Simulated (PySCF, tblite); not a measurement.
# C5H9FO− (doublet): geometry, infrared bands and EPR parameters

What infrared bands and EPR parameters should C5H9FO− (doublet) (`C[C@@H](O)[CH-][CH]CF`) show?

Programs: tblite 0.8.0 and PySCF 2.14.0, with density-fitted response routines of our own. Each step states its level of theory. These are calculated values for one molecule in the gas phase, unless marked as measured. Atoms count from 0, in the outputs and in this text.

## 1. Starting geometry

16 atoms, charge -1, multiplicity 2; geometry from: force field or distance geometry start.

Bonds of the start (Å): C0–C1 1.51, C1–O2 1.43, C1–C3 1.50, C3–C4 1.44, C4–C5 1.48, C5–F6 1.36, C0–H7 1.10, C0–H8 1.09, C0–H9 1.10, C1–H10 1.10, O2–H11 0.97, C3–H12 1.07, C4–H13 1.10, C5–H14 1.09, C5–H15 1.10.

## 2. Relaxing the molecule with GFN2-xTB

Job settings and geometry (Å):

```
{"job": {"kind": "relax", "xc": "GFN2-xTB", "basis": "xTB"}, "charge": -1, "multiplicity": 2}
C     -2.074900     0.929700     0.456300
C     -0.750200     0.211800     0.452800
O     -0.930200    -1.089300     1.020300
C     -0.192700     0.053600    -0.926600
C      1.190200    -0.263600    -1.177700
C      2.205400    -0.448000    -0.118900
F      1.737700    -1.267200     0.856600
H     -2.466400     1.023100     1.482200
H     -1.988200     1.935000     0.035300
H     -2.839500     0.376500    -0.111700
H     -0.053000     0.758900     1.101700
H     -0.055500    -1.496600     1.063900
H     -0.882500     0.031900    -1.750300
H      1.503200    -0.358300    -2.223500
H      3.110600    -0.898600    -0.524200
H      2.478400     0.510200     0.352200
```

The run is started by

```
$ OMP_NUM_THREADS=1 python probes_run.py task.json out
```

The driver reads the jobs from task.json and runs them one after another.

What it wrote:

```text
step      E/eV     max force
  0    -657.31408    2.703
  1    -657.54710    1.378
  2    -657.69295    1.115
  3    -657.91012    1.782
  4    -657.88875    4.773
  5    -658.16741    2.251
  6    -658.27746    1.945
  7    -658.57105    1.899
  8    -658.66297    0.794
  9    -658.74856    0.541
 10    -658.81365    0.516
 11    -658.83616    0.437
 12    -658.85897    0.416
 13    -658.88379    0.449
 14    -658.91159    0.497
 15    -658.93177    0.353
 16    -658.94597    0.349
 17    -658.95914    0.354
 18    -658.97109    0.330
 19    -658.98109    0.270
 20    -658.98932    0.256
 21    -658.99638    0.221
 22    -659.00305    0.201
 23    -659.00942    0.176
 24    -659.01515    0.172
 25    -659.01985    0.144
 26    -659.02380    0.176
 27    -659.02769    0.157
 28    -659.03184    0.158
 29    -659.03611    0.151
 30    -659.04046    0.213
 31    -659.04477    0.216
 32    -659.04855    0.134
 33    -659.05128    0.096
 34    -659.05304    0.092
 35    -659.05452    0.102
 36    -659.05607    0.115
 37    -659.05755    0.097
 38    -659.05884    0.069
 39    -659.06000    0.084
 40    -659.06124    0.081
 41    -659.06265    0.103
 42    -659.06409    0.082
 43    -659.06526    0.078
 44    -659.06615    0.081
 45    -659.06687    0.070
 46    -659.06750    0.058
 47    -659.06807    0.046
 48    -659.06852    0.059
 49    -659.06884    0.043
 50    -659.06910    0.039
 51    -659.06941    0.042
 52    -659.06984    0.045
 53    -659.07041    0.064
 54    -659.07101    0.057
 55    -659.07156    0.050
 56    -659.07208    0.048
 57    -659.07257    0.048
 58    -659.07292    0.042
 59    -659.07313    0.036
 60    -659.07331    0.039
 61    -659.07356    0.039
 62    -659.07389    0.055
 63    -659.07421    0.057
 64    -659.07448    0.047
 65    -659.07476    0.045
 66    -659.07510    0.048
 67    -659.07544    0.048
 68    -659.07572    0.037
 69    -659.07591    0.031
 70    -659.07609    0.031
 71    -659.07630    0.029
 72    -659.07648    0.036
 73    -659.07661    0.034
 74    -659.07671    0.024
 75    -659.07680    0.024
 76    -659.07687    0.016
 77    -659.07690    0.009
```

Along the way: (not every step is listed) (the energy doesn't fall at every step)

| step | energy from step 0 (eV) | largest force (eV/Å) |
| --- | --- | --- |
| 0 | 0.0000 | 2.7030 |
| 1 | -0.2330 | 1.3777 |
| 2 | -0.3789 | 1.1155 |
| 3 | -0.5960 | 1.7824 |
| 4 | -0.5747 | 4.7735 |
| 5 | -0.8533 | 2.2511 |
| 6 | -0.9634 | 1.9447 |
| 7 | -1.2570 | 1.8985 |
| 8 | -1.3489 | 0.7942 |
| 14 | -1.5975 | 0.4965 |
| 20 | -1.6752 | 0.2559 |
| 26 | -1.7097 | 0.1756 |
| 32 | -1.7345 | 0.1345 |
| 38 | -1.7448 | 0.0691 |
| 44 | -1.7521 | 0.0813 |
| 50 | -1.7550 | 0.0387 |
| 56 | -1.7580 | 0.0481 |
| 62 | -1.7598 | 0.0554 |
| 68 | -1.7616 | 0.0374 |
| 72 | -1.7624 | 0.0361 |
| 73 | -1.7625 | 0.0340 |
| 74 | -1.7626 | 0.0244 |
| 75 | -1.7627 | 0.0238 |
| 76 | -1.7628 | 0.0164 |
| 77 | -1.7628 | 0.0093 |

Close pairs (by a distance rule), those that changed most:

```
  bond  before (Å)  after (Å)  change (Å)
 C5–F6       1.357      2.272      +0.915
 C4–C5       1.478      1.378      -0.100
 C3–C4       1.441      1.375      -0.066
C5–H15       1.102      1.073      -0.029
 C0–C1       1.507      1.531      +0.024
O2–H11       0.966      0.989      +0.023
 C1–O2       1.431      1.417      -0.014
C5–H14       1.089      1.076      -0.014
```

The end geometry stands in the next job.

## 3. Infrared spectrum with GFN2-xTB

Job settings and geometry (Å):

```
{"job": {"kind": "ir", "xc": "GFN2-xTB", "basis": "xTB"}, "charge": -1, "multiplicity": 2}
C     -2.090476     0.912035     0.423291
C     -0.666513     0.351181     0.443078
O     -0.688089    -0.833331     1.220241
C     -0.156994     0.115353    -0.946076
C      1.150846    -0.221483    -1.206218
C      2.179915    -0.248673    -0.289885
F      1.687570    -2.120493     0.900145
H     -2.449370     1.050741     1.441446
H     -2.114600     1.866987    -0.099881
H     -2.750238     0.208632    -0.080792
H     -0.015530     1.093822     0.953241
H      0.171241    -1.302160     1.079362
H     -0.893417     0.057192    -1.736526
H      1.383833    -0.531840    -2.223175
H      3.165977    -0.566319    -0.579022
H      2.078250     0.177301     0.689360
```

What it wrote:

```text
mode    cm-1     km/mol
  1      70.7      0.36
  2     128.5      2.92
  3     145.2     10.12
  4     196.3      7.05
  5     207.0      7.68
  6     224.7     25.89
  7     307.3      1.40
  8     346.2      2.29
  9     433.9      2.82
 10     517.7      2.51
 11     588.3      7.04
 12     606.9      4.45
 13     647.2     11.89
 14     743.0     12.17
 15     794.6    152.86
 16     875.9      6.48
 17     934.2      1.34
 18     941.1     10.14
 19     995.9      0.81
 20    1075.6     17.52
 21    1084.8     35.47
 22    1123.0     22.68
 23    1194.8     10.21
 24    1273.1     25.89
 25    1287.7     16.20
 26    1302.3     38.78
 27    1348.3     59.22
 28    1382.6      0.81
 29    1394.7     16.01
 30    1468.5     10.57
 31    1490.5      0.57
 32    1508.5      0.10
 33    1520.6     42.61
 34    2705.7    138.37
 35    2966.2    133.99
 36    3001.8     73.81
 37    3013.8     62.90
 38    3021.3    125.79
 39    3030.6    178.37
 40    3036.7    185.98
 41    3111.6     58.52
 42    3152.9     64.37
```

The strongest bands and the atoms that carry them (share of the mass-weighted mode):

```
cm⁻¹  km/mol               atoms
 795   152.9            H11 92 %
2706   138.4            H10 94 %
2966   134.0            H13 91 %
3002    73.8             H8 89 %
3021   125.8    H9 64 %, H7 21 %
3031   178.4  H11 53 %, H12 33 %
3037   186.0  H12 54 %, H11 28 %
3153    64.4            H15 84 %
```

The optimised geometry no longer has the bonds of the starting formula, so what follows describes that rearranged structure.

## 4. g tensor and hyperfine couplings: B3LYP/pcH-1

Same as in step 3 but for these lines:

```diff
@@ -1,2 +1,2 @@
-{"job": {"kind": "ir", "xc": "GFN2-xTB", "basis": "xTB"}, "charge": -1, "multiplicity": 2}
+{"job": {"kind": "epr", "basis": "pcH-1"}, "charge": -1, "multiplicity": 2}
 C     -2.090476     0.912035     0.423291
```

Level: UKS B3LYP, pcH-1 on C F H O, non-relativistic, mean-field spin-orbit, GIAO.

What it wrote:

```text
UKS, coarse grid
  cycle   1  E = -370.76728819  |g| = 7.96e-01
  cycle   2  E = -362.28316622  |g| = 3.30e+00
  cycle   3  E = -370.83877723  |g| = 6.23e-01
  cycle   4  E = -370.98851039  |g| = 2.76e-01
  cycle   5  E = -371.00926440  |g| = 8.07e-02
  cycle   6  E = -371.01149580  |g| = 4.05e-02
  cycle   7  E = -371.01223410  |g| = 1.43e-02
  cycle   8  E = -371.01230329  |g| = 6.32e-03
  cycle   9  E = -371.01232469  |g| = 1.97e-03
  cycle  10  E = -371.01232675  |g| = 6.51e-04
UKS, final grid
  cycle   1  E = -371.01243036  |g| = 6.43e-04
  cycle   2  E = -371.01243029  |g| = 9.49e-04
  cycle   3  E = -371.01243063  |g| = 1.83e-04
  cycle   4  E = -371.01243064  |g| = 1.25e-04
  cycle   5  E = -371.01243066  |g| = 5.66e-05
  cycle   6  E = -371.01243066  |g| = 1.14e-05
E = -371.01243066 Eh   <S^2> = 0.7692 (exact 0.7500)
g shifts (ppm)      1          2          3
  rmc          -208       -208       -208
  gc              1         78         65
  oz_so         114       1860       3047
  total         -93       1729       2904
hyperfine (MHz)  atom isotope    a_iso     a_fc   dipolar eigenvalues
    0   13C       0.81       0.81     -0.82     -0.22      1.04
    1   13C     -16.08     -16.08     -0.70     -0.24      0.94
    2   17O      -6.49      -6.49    -11.48      5.51      5.97
    3   13C      47.25      47.25    -43.39    -41.61     85.01
    4   13C     -39.75     -39.75    -19.59      7.08     12.51
    5   13C      80.11      80.11    -45.13    -44.12     89.26
    6   19F     322.30     322.30   -303.86   -292.45    596.31
    7    1H       0.44       0.44     -1.05     -0.97      2.01
    8    1H       1.25       1.25     -2.17     -1.50      3.67
    9    1H      -0.84      -0.84     -1.75     -1.65      3.39
   10    1H      18.47      18.47     -3.17     -1.60      4.77
   11    1H      -2.17      -2.17     -6.92      1.00      5.93
   12    1H     -33.93     -33.93    -21.37      0.37     21.00
   13    1H      10.90      10.90     -4.53     -0.62      5.15
   14    1H     -33.85     -33.85    -21.70     -1.95     23.65
   15    1H     -25.43     -25.43    -19.10     -4.60     23.71
```

It took 57 s on 1 thread of Arm Neoverse V2, shared host; peak memory 1.1 GiB.

Principal g values 2.00223, 2.00405, 2.00522; g(iso) = 2.00383, against 2.00232 for a free electron.

Hyperfine couplings, nucleus by nucleus at this fixed geometry (no averaging over rotations):

| nuclei | isotope | a(iso) (MHz) | a(iso) (G, at g = 2.0023) | largest dipolar term (MHz) |
| --- | --- | --- | --- | --- |
| F6 | 19F | 322.3 | 115.0 | 596.3 |
| C5 | 13C | 80.1 | 28.6 | 89.3 |
| C3 | 13C | 47.3 | 16.9 | 85.0 |
| C4 | 13C | -39.7 | -14.2 | -19.6 |
| H12 | 1H | -33.9 | -12.1 | -21.4 |
| H14 | 1H | -33.8 | -12.1 | 23.6 |
| H15 | 1H | -25.4 | -9.1 | 23.7 |
| H10 | 1H | 18.5 | 6.6 | 4.8 |
| C1 | 13C | -16.1 | -5.7 | 0.9 |
| H13 | 1H | 10.9 | 3.9 | 5.1 |
| O2 | 17O | -6.5 | -2.3 | -11.5 |
| H11 | 1H | -2.2 | -0.8 | -6.9 |
| H8 | 1H | 1.2 | 0.4 | 3.7 |
| H9 | 1H | -0.8 | -0.3 | 3.4 |

Mulliken spin populations:

C0 0.00; C1 -0.03; O2 0.03; C3 0.56; C4 -0.19; C5 0.53; F6 0.15; H7 0.00; H8 0.00; H9 0.00; H10 0.01; H11 0.00; H12 -0.03; H13 0.01; H14 -0.02; H15 -0.02

Orbitals, density, ELF and potential are computed afterwards from the orbital file.

ELF in a plane through or near 5 of the atoms.

Values, 10 rows by 14 columns:
```
0.00 0.00 0.00 0.00 0.00 0.00 0.00 0.00 0.00 0.00 0.00 0.00 0.00 0.00
0.00 0.00 0.00 0.00 0.00 0.00 0.00 0.00 0.00 0.00 0.00 0.00 0.00 0.00
0.00 0.00 0.00 0.18 0.59 0.40 0.02 0.30 0.60 0.08 0.00 0.00 0.00 0.00
0.00 0.00 0.00 0.43 0.78 0.74 0.76 0.81 0.89 0.16 0.10 0.11 0.00 0.00
0.00 0.00 0.01 0.05 0.30 0.11 0.13 0.48 0.56 0.10 0.40 0.11 0.01 0.00
0.00 0.00 0.10 0.15 0.33 0.54 0.54 0.56 0.25 0.69 0.99 0.49 0.01 0.00
0.00 0.00 0.00 0.01 0.68 0.76 0.64 0.81 0.76 0.06 0.71 0.17 0.00 0.00
0.00 0.00 0.00 0.20 0.99 0.98 0.05 0.97 0.99 0.02 0.02 0.01 0.00 0.00
0.00 0.00 0.00 0.03 0.78 0.52 0.01 0.23 0.46 0.01 0.00 0.00 0.00 0.00
0.00 0.00 0.00 0.00 0.00 0.00 0.00 0.00 0.00 0.00 0.00 0.00 0.00 0.00
```
The map spans 11.6 Å across and 8.9 Å up, centred on the molecule. Atoms in the plane (x, y in Å): O2 (0.6, 1.4), H9 (2.6, -0.3), H11 (-0.4, 1.4), H12 (0.5, -1.7), H13 (-1.9, -1.9).

On the surface of density 0.002 e/bohr³ the electrostatic potential runs from -6.91 V near F6 to -2.58 V near H8.

The spin density lies nearest to C3, C5 about 29 % each; F6 13 %; C4 8 % (beta excess).

## 5. Results

| quantity | value |
| --- | --- |
| strongest single infrared mode (GFN2-xTB) | 3037 cm⁻¹, 186 km/mol |
| zero-point energy (GFN2-xTB) | 78.9 kcal/mol |
| g(iso) (B3LYP) | 2.00383 |
| ⟨S²⟩ | 0.769 (exact 0.75) |
| largest a(iso) | 19F on F6, 322.3 MHz |

**Reading.** Over 77 steps the energy fell by 1.763 eV; of the close pairs, C5–F6 changed most, 1.357 to 2.272 Å. The frame itself reshapes: C5···F6 goes from 1.36 to 2.27 Å. All 42 modes are real, so the xTB geometry is a minimum. The strongest single mode, at 3037 cm⁻¹, moves mainly H12 and H11. GFN2-xTB is a fitted tight-binding method: band positions and strengths are rough. Its intensities can rank the bands wrongly. The structure rearranged or came apart on optimisation; the results belong to the end geometry, not to the formula as drawn. The largest spin populations lie on C3 (0.56 e), C5 (0.53 e). The isotropic g lies 1.5 ppt above the free-electron value. The records flag this anion as possibly unbound in the gas phase, so the basis may hold the extra electron.
